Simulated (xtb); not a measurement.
**B2H4Cl2 (SMILES [BH2-]1[Cl+][BH2-][Cl+]1) at GFN0-xTB**

Aim: the energy change on altering one bond length of B2H4Cl2 at GFN0-xTB, from 2 runs. 

The calculation is run with xtb 6.7.1.

11 further runs of the same task are left out: 11 set aside as unsound or not needed.

## (1) The structure to begin with

B2H4Cl2 has 8 atoms, charge 0, and is taken as a singlet. As SMILES, `[BH2-]1[Cl+][BH2-][Cl+]1`. Geometry: relaxed at GFN2-xTB.

Bond lengths: B1–Cl2 1.891 Å, Cl2–B3 1.892 Å, B1–Cl4 1.891 Å, B3–Cl4 1.892 Å, B1–H5 1.178 Å, B1–H6 1.178 Å, B3–H7 1.178 Å, B3–H8 1.178 Å. Some angles: B1–Cl2–B3 86.0°, Cl2–B1–Cl4 94.0°, Cl2–B3–Cl4 94.0°, B1–Cl4–B3 86.0°, Cl2–B1–H5 110.7°, Cl2–B1–H6 110.7°, Cl4–B1–H5 110.8°, Cl4–B1–H6 110.7°, Cl2–B3–H7 110.7°, Cl2–B3–H8 110.7°.

## (2) Energy and forces at GFN0-xTB

Input file in.coord:

```
$coord angs
    -0.3506700     1.1588400    -0.4437800  B
    -1.1218000    -0.0302200     0.8082500  Cl
     0.3512200    -1.1596700     0.4436100  B
     1.1144900     0.0239400    -0.8196900  Cl
    -1.0431000     1.2748700    -1.3898400  H
     0.0123000     2.1456600     0.0870300  H
     1.0434900    -1.2595400     1.3918700  H
    -0.0059300    -2.1538800    -0.0774600  H
$end
```

The run is started by

```bash
$ xtb in.coord --gfn 0 --json --grad | tee xtb.out
```

The program printed:

```text
* xtb version 6.7.1
[...]
          :  # basis functions                  36          :
[...]
          :  # electrons                        24          :
[...]
 Zeroth order Hamiltonian       ...        0 min,  0.000 sec ( 12.347%)
[...]
         ::                     SUMMARY                     ::
         :::::::::::::::::::::::::::::::::::::::::::::::::::::
         :: total energy             -13.517573382540 Eh    ::
         :: gradient norm              0.022525984346 Eh/a0 ::
         :: HOMO-LUMO gap              6.042861909208 eV    ::
         ::.................................................::
         :: H0 energy                -13.565728794158 Eh    ::
         :: repulsion energy           0.068061230708 Eh    ::
         :: electrostat energy        -0.017877482281 Eh    ::
         :: -> Gsolv                   0.000000000000 Eh    ::
         ::    -> Gsasa                0.000000000000 Eh    ::
         ::    -> Gshift               0.000000000000 Eh    ::
         :: dispersion energy         -0.002028336809 Eh    ::
         :: short-range corr.          0.000000000000 Eh    ::
         :: add. restraining           0.000000000000 Eh    ::
         :: total charge              -0.000000000000 e     ::
         :::::::::::::::::::::::::::::::::::::::::::::::::::::
[...]
        12        2.0000           -0.4253332             -11.5739 (HOMO)
        13                         -0.2032622              -5.5310 (LUMO)
[...]
     #   Z          covCN         q      C6AA      α(0)
     1   5 B        3.493    -0.179    41.861    10.509
     2  17 Cl       1.917    -0.059    99.079    15.216
     3   5 B        3.493    -0.179    41.863    10.509
     4  17 Cl       1.917    -0.059    99.078    15.216
     5   1 H        0.936     0.119     1.618     1.989
     6   1 H        0.936     0.119     1.619     1.989
     7   1 H        0.936     0.119     1.619     1.989
     8   1 H        0.936     0.119     1.618     1.989
[...]
     #   Z sym  total        # sym  WBO       # sym  WBO       # sym  WBO
 ---------------------------------------------------------------------------
     1   5 B    2.925 --     6 H    0.860     5 H    0.859     4 Cl   0.596
                             2 Cl   0.596
     2  17 Cl   1.259 --     1 B    0.596     3 B    0.596
     3   5 B    2.924 --     8 H    0.860     7 H    0.859     4 Cl   0.596
                             2 Cl   0.596
     4  17 Cl   1.259 --     1 B    0.596     3 B    0.596
     5   1 H    0.875 --     1 B    0.859
     6   1 H    0.876 --     1 B    0.860
     7   1 H    0.875 --     3 B    0.859
     8   1 H    0.876 --     3 B    0.860
 ---------------------------------------------------------------------------
[...]
          | TOTAL ENERGY              -13.517573382540 Eh   |
          | GRADIENT NORM               0.022525984346 Eh/α |
          | HOMO-LUMO GAP               6.042861909208 eV   |
           -------------------------------------------------
[...]
```

Standard error:

```text
normal termination of xtb
```

Wall time 0.042 s (1 thread of Intel Xeon Platinum 8488C (Sapphire Rapids), shared host).

## (3) The distorted shape at the same level

Input file mol.xyz:

```xyz
8

B     -0.142969     1.124036    -0.160000
Cl    -0.914099    -0.065024     1.092030
B      0.558921    -1.194474     0.727390
Cl     1.322191    -0.010864    -0.535910
H     -1.043100     1.274870    -1.389840
H      0.220001     2.110856     0.370810
H      1.251191    -1.294344     1.675650
H      0.201771    -2.188684     0.206320
```

The run is started by

```bash
$ xtb mol.xyz --json --gfn0 --grad --parallel 1 > xtb.out 2> xtb.err
```

The program printed, shortened:

```text
* xtb version 6.7.1
[...]
[WARNING] Please study the warnings concerning your input carefully
-1- prog_main_parseArguments: The use of '--gfn0' is discouraged, please use '--gfn 0' next time
########################################################################
[...]
          :  # basis functions                  36          :
[...]
          :  # electrons                        24          :
[...]
 Zeroth order Hamiltonian       ...        0 min,  0.000 sec ( 12.117%)
[...]
         ::                     SUMMARY                     ::
         :::::::::::::::::::::::::::::::::::::::::::::::::::::
         :: total energy             -13.499241704248 Eh    ::
         :: gradient norm              0.046934844940 Eh/a0 ::
         :: HOMO-LUMO gap              5.940199828863 eV    ::
         ::.................................................::
         :: H0 energy                -13.538531233063 Eh    ::
         :: repulsion energy           0.055233390310 Eh    ::
         :: electrostat energy        -0.013767966709 Eh    ::
         :: -> Gsolv                   0.000000000000 Eh    ::
         ::    -> Gsasa                0.000000000000 Eh    ::
         ::    -> Gshift               0.000000000000 Eh    ::
         :: dispersion energy         -0.002175894786 Eh    ::
         :: short-range corr.          0.000000000000 Eh    ::
         :: add. restraining           0.000000000000 Eh    ::
         :: total charge              -0.000000000000 e     ::
         :::::::::::::::::::::::::::::::::::::::::::::::::::::
[...]
        12        2.0000           -0.4269546             -11.6180 (HOMO)
        13                         -0.2086563              -5.6778 (LUMO)
[...]
          | TOTAL ENERGY              -13.499241704248 Eh   |
          | GRADIENT NORM               0.046934844940 Eh/α |
          | HOMO-LUMO GAP               5.940199828863 eV   |
           -------------------------------------------------
[...]
```

Standard error:

```text
normal termination of xtb
```

It took 0.039 s on 1 thread of Intel Xeon Platinum 8488C (Sapphire Rapids), shared host.

## (4) Results

At GFN0-xTB:

```
                                                         quantity         value
                                        first shape: total energy  -13.51757 Eh
                                       first shape: dipole moment        0.02 D
                                         first shape: HOMO energy     -11.57 eV
                                         first shape: LUMO energy      -5.53 eV
                                       first shape: HOMO–LUMO gap       6.04 eV
                                   first shape: dispersion energy  -5.33 kJ/mol
                            first shape: largest force on an atom    0.771 eV/Å
                      first shape: mean polarisability (D4 model)    59.4 bohr³
                                    distorted shape: total energy  -13.49924 Eh
                                   distorted shape: dipole moment        1.74 D
                                     distorted shape: HOMO energy     -11.62 eV
                                     distorted shape: LUMO energy      -5.68 eV
                                   distorted shape: HOMO–LUMO gap       5.94 eV
                               distorted shape: dispersion energy  -5.71 kJ/mol
                        distorted shape: largest force on an atom    1.875 eV/Å
                  distorted shape: mean polarisability (D4 model)    61.4 bohr³
energy change with the B1–H5 bond stretched from 1.178 to 1.532 Å      0.499 eV
```

With the B1–H5 bond stretched from 1.178 to 1.532 Å the energy rises by 0.50 eV (11.5 kcal/mol). The first shape isn't relaxed at this level, so the change isn't measured from a minimum. The largest force (first shape) is 0.77 eV/Å: the shape isn't a stationary point for this species at this level.
